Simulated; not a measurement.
This session for vertical and adiabatic energies of changing the electron count of FGeH₄Si, SMILES F[SiH][GeH3] with the Python package of the program (0.2.0) holds a mistake.

The cells in order, each with its output:

**Cell 1**
```python
import itertools

import dft as az
from ase import Atoms
from ase.data import atomic_numbers, covalent_radii
import numpy as np
```

**Cell 2**
```python
BASIS = "def2-SVP"
XC = "r2scan"
VDW = "d3bj"
MESH = (2, 2, 2)
NET_CHARGE = 1
```

**Cell 3**
```python
atoms = Atoms(["F", "Si", "Ge", "H", "H", "H", "H"], positions=[
    (-0.8288, -1.7863, 1.4971),
    (-0.9032, -1.0984, -0.073),
    (0.2694, 0.8827, -0.1163),
    (-0.2159, -2.0412, -1.0117),
    (0.2854, 1.4675, -1.5519),
    (-0.3387, 1.9053, 0.8839),
    (1.7929, 0.6022, 0.3262),
])
system = az.Crystal.molecule_from_ase(atoms)
```

**Cell 4**
```python
calculation = (
    system.calculation()
    .basis(gaussian=BASIS)
    .functional(XC, dispersion=VDW)
    .spin("collinear", total=1)
    .kpoints(*MESH)
)
symbols = [site.symbol for site in system.cartesian_sites]
start = np.array([site.position_ang for site in system.cartesian_sites], dtype=float)
data = calculation.relax(force_tolerance=0.01, max_steps=30).run(threads=1).report
end = np.array(data["positions_ang"])
```
Output:
```text
Traceback (most recent call last):
  File "<cell 4>", line 10, in <module>
    data = calculation.relax(force_tolerance=0.01, max_steps=30).run(threads=1).report
           ~~~~~~~~~~~~~~~~~~~~~~~~~~~~~~~~~~~~~~~~~~~~~~~~~~~~~~~~~^^^^^^^^^^^
  ...
dft.RefusalError: invalid value for `basis.gaussian`: such a run doesn't read kpoints; remove what it names
```

Why does it end like this?

The fault: a molecule in a Gaussian basis takes no k-points. Mended:

```diff
--- before
+++ after
@@
 VDW = "d3bj"
-MESH = (2, 2, 2)
 NET_CHARGE = 1
@@
     .spin("collinear", total=1)
-    .kpoints(*MESH)
 )
@@
 start = np.array([site.position_ang for site in system.cartesian_sites], dtype=float)
-data = calculation.relax(force_tolerance=0.01, max_steps=30).run(threads=1).report
+data = calculation.relax(force_tolerance=0.01).run(threads=1).report
 end = np.array(data["positions_ang"])
@@
     .functional(XC, dispersion=VDW)
-    .kpoints(*MESH)
     .charge(NET_CHARGE)
```

The cells in order, each with its output:

(earlier cells as before)

```python
BASIS = "def2-SVP"
XC = "r2scan"
VDW = "d3bj"
NET_CHARGE = 1
```

```python
atoms = Atoms(["F", "Si", "Ge", "H", "H", "H", "H"], positions=[
    (-0.8288, -1.7863, 1.4971),
    (-0.9032, -1.0984, -0.073),
    (0.2694, 0.8827, -0.1163),
    (-0.2159, -2.0412, -1.0117),
    (0.2854, 1.4675, -1.5519),
    (-0.3387, 1.9053, 0.8839),
    (1.7929, 0.6022, 0.3262),
])
system = az.Crystal.molecule_from_ase(atoms)
```

```python
calculation = (
    system.calculation()
    .basis(gaussian=BASIS)
    .functional(XC, dispersion=VDW)
    .spin("collinear", total=1)
)
symbols = [site.symbol for site in system.cartesian_sites]
start = np.array([site.position_ang for site in system.cartesian_sites], dtype=float)
data = calculation.relax(force_tolerance=0.01).run(threads=1).report
end = np.array(data["positions_ang"])
```

    DeckWarning: the engine holds no damping parameters fitted to this dispersion correction and functional, so the run takes those fitted to r2scan beside the three-body term, which d3bj leaves out (hamiltonian.dispersion, under Limitations)

```python
minimum = az.Crystal.molecule()
for symbol, place in zip(symbols, end):
    minimum = minimum.atom(symbol, place.tolist())
ion = (
    minimum.calculation()
    .basis(gaussian=BASIS)
    .functional(XC, dispersion=VDW)
    .charge(NET_CHARGE)
)
vertical = ion.run(threads=1).report
settled = ion.relax(force_tolerance=0.01, max_steps=80).run(threads=1).report
print(f"vertical ionisation energy   {vertical['free_energy_ev'] - data['free_energy_ev']:.3f} eV")
print(f"adiabatic, no zero point     {settled['free_energy_ev'] - data['free_energy_ev']:.3f} eV")
print(f"relaxation energy of the ion {vertical['free_energy_ev'] - settled['free_energy_ev']:.3f} eV")
ionised = np.array(settled["positions_ang"])
# pairs closer than 1.2 times the sum of covalent radii, before or after
radius = [covalent_radii[atomic_numbers[s]] for s in symbols]
span = lambda where, i, j: np.linalg.norm(where[i] - where[j])
bonded = [(i, j) for i, j in itertools.combinations(range(len(symbols)), 2) if min(span(end, i, j), span(ionised, i, j)) < 1.2 * (radius[i] + radius[j])]
print("pair        before    after (A)")
for i, j in bonded:
    print(f"{symbols[i]}{i}-{symbols[j]}{j}".ljust(10), f"{span(end, i, j):8.4f} {span(ionised, i, j):8.4f}")
```

    vertical ionisation energy   8.500 eV
    adiabatic, no zero point     7.594 eV
    relaxation energy of the ion 0.906 eV
    pair        before    after (A)
    F0-Si1       1.6384   1.5885
    Si1-Ge2      2.3815   2.4033
    Si1-H3       1.5013   1.4862
    Ge2-H4       1.5367   1.5230
    Ge2-H5       1.5345   1.5239
    Ge2-H6       1.5394   1.5292

Warnings are shown shortened and without file and line. The energies are electronic: no zero-point or thermal terms, and the basis set is short of its limit. The product may relax into another structure. Each relaxation finds its nearest minimum, which needn't be the lowest. The run takes the species as open-shell (spin multiplicity 2), which needn't be its ground state. Only the spin states typed were run; another state of an ion can lie lower, by up to an eV or two. A dispersion term here runs with damping parameters fitted for another variant or functional. Finished in 100 s on 1 thread of Arm Neoverse V2, with other jobs on the host, peak memory 0.26 GiB.
